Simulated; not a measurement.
# Si2H4Cl2: a barrier at many levels of theory

How high is the barrier of this step (Si1–H4 formed, Si1–Si5 formed, H4–Si5 broken), and how far do cheaper methods land from CCSD(T)?

The runs use an electronic-structure code, Gaussian basis; single points in def2-TZVPP on PBE0-D4/def2-TZVP structures.

Levels: SPW92, PBE-D4, BLYP-D4, r2SCAN-D4, B97M-V, PBE0-D4, B3LYP-D4, r2SCAN0-D4, BHLYP-D4, CAM-B3LYP-D4, wB97X-V, wB97M-V, B2PLYP, PBE-QIDH, RPA on PBE, Hartree-Fock, MP2, CCSD, CCSD(T). The reference is CCSD(T) at the basis limit, from triple and quadruple zeta. Zero-point energies come from PBE0-D4 vibrations.

Correlated methods freeze the cores. B3LYP uses VWN-RPA correlation. B2PLYP carries no dispersion term here.

13 further runs of the same task are left out: 13 set aside as unsound or not needed.

**1. The three structures**

Charge 0, multiplicity 1. The folders r, ts and p hold the start, the saddle and the end; their coordinates stand in the first inputs.

| pair | r (Å) | ts (Å) | p (Å) |
| --- | --- | --- | --- |
| Si1–H4 | 2.455 | 1.702 | 1.481 |
| Si1–Si5 | 3.305 | 2.365 | 2.335 |
| H4–Si5 | 1.498 | 1.741 | 3.252 |

**2. wB97M-V/def2-TZVPP**

Input file r/in.yaml:

```yaml
crystal:
  periodic: [false, false, false]
  atoms:
    - {symbol: Si, position_ang: [0.659734, -1.486935, -1.087402]}
    - {symbol: Cl, position_ang: [-0.007991, -3.113449, 0.030511]}
    - {symbol: Cl, position_ang: [-0.821160, -1.358008, -2.547856]}
    - {symbol: H, position_ang: [-0.693597, -0.044462, 0.366967]}
    - {symbol: Si, position_ang: [0.045900, 1.207994, 0.724858]}
    - {symbol: H, position_ang: [1.238043, 0.836025, 1.522651]}
    - {symbol: H, position_ang: [-0.867507, 2.068906, 1.518685]}
    - {symbol: H, position_ang: [0.446681, 1.889929, -0.528513]}
basis:
  gaussian: {orbitals: def2-TZVPP}
hamiltonian: {xc: {name: wB97M-V}}
```

Input file ts/in.yaml:

```yaml
crystal:
  periodic: [false, false, false]
  atoms:
    - {symbol: Si, position_ang: [0.350795, -1.081207, -0.625569]}
    - {symbol: Cl, position_ang: [-0.226603, -2.818846, 0.330220]}
    - {symbol: Cl, position_ang: [-0.485955, -1.098704, -2.512192]}
    - {symbol: H, position_ang: [-0.936078, -0.178795, 0.026409]}
    - {symbol: Si, position_ang: [0.264687, 0.962784, 0.560312]}
    - {symbol: H, position_ang: [1.547937, 1.002847, 1.314761]}
    - {symbol: H, position_ang: [-0.780908, 1.375175, 1.540099]}
    - {symbol: H, position_ang: [0.266226, 1.836747, -0.634138]}
basis:
  gaussian: {orbitals: def2-TZVPP}
hamiltonian: {xc: {name: wB97M-V}}
```

Input file p/in.yaml:

```yaml
crystal:
  periodic: [false, false, false]
  atoms:
    - {symbol: Si, position_ang: [-0.504370, -0.860652, -0.476398]}
    - {symbol: Cl, position_ang: [-0.106722, -2.506477, 0.684395]}
    - {symbol: Cl, position_ang: [0.353868, -1.114067, -2.323896]}
    - {symbol: H, position_ang: [-1.970297, -0.814273, -0.679427]}
    - {symbol: Si, position_ang: [0.413020, 1.030683, 0.540707]}
    - {symbol: H, position_ang: [1.877457, 0.828473, 0.677128]}
    - {symbol: H, position_ang: [-0.202812, 1.213374, 1.880727]}
    - {symbol: H, position_ang: [0.139958, 2.222939, -0.303335]}
basis:
  gaussian: {orbitals: def2-TZVPP}
hamiltonian: {xc: {name: wB97M-V}}
```

The command line of these runs was not kept.

The runs that follow: CCSD(T)/def2-TZVPP; MP2/def2-QZVPP; Vibrations of the start structure; Vibrations of the end structure.

Before running it: what results should come out? Wanted: barrier, CCSD(T)/CBS; reverse barrier, CCSD(T)/CBS; step energy, CCSD(T)/CBS; barrier with zero-point energy; step energy with zero-point energy; imaginary mode at the saddle; largest T1 diagnostic.

**Answer**, as computed:

| quantity | value |
| --- | --- |
| barrier, CCSD(T)/CBS | 18.4 kcal/mol |
| reverse barrier, CCSD(T)/CBS | 52.3 kcal/mol |
| step energy, CCSD(T)/CBS | -33.8 kcal/mol |
| barrier with zero-point energy | 18.8 kcal/mol |
| step energy with zero-point energy | -32.4 kcal/mol |
| imaginary mode at the saddle | 436i cm⁻¹ |
| largest T1 diagnostic | 0.012 |

The functionals run from wB97X-V, off by -0.2 kcal/mol, to SPW92, off by -7.6 kcal/mol, against CCSD(T)/CBS. By rung, the mean size of the error is: LDA 7.6, GGA 3.4, meta-GGA 4.1, hybrid 3.2, range-separated hybrid 1.8, double hybrid 2.4 kcal/mol. PBE-D4 gives a barrier 3.8 kcal/mol too low, outside chemical accuracy (1 kcal/mol). Hartree-Fock, with no correlation, is off by +9.5 kcal/mol. Zero-point motion raises the barrier by 0.4 kcal/mol.

Time and hardware: 97 of the runs behind this (inputs of 3 to 8 atoms) took 0.2 to 73 s of wall time each (median 2.4 s), on 4 threads (processor not recorded). Of these: BLYP-D4/def2-TZVPP (5 runs), 0.3 to 1.9 s each; B3LYP-D4/def2-TZVPP (5 runs), 0.3 to 2.4 s each; r2SCAN-D4/def2-TZVPP (5 runs), 0.55 to 3.2 s each; B97M-V/def2-TZVPP (5 runs), 0.85 to 6 s each; MP2/def2-QZVPP (4 runs), 2.2 to 13 s each; PBE0-D4/def2-TZVP vibrational analysis (5 runs), 3.1 to 73 s each. Each time covers all that its run computed. The program was a development build.
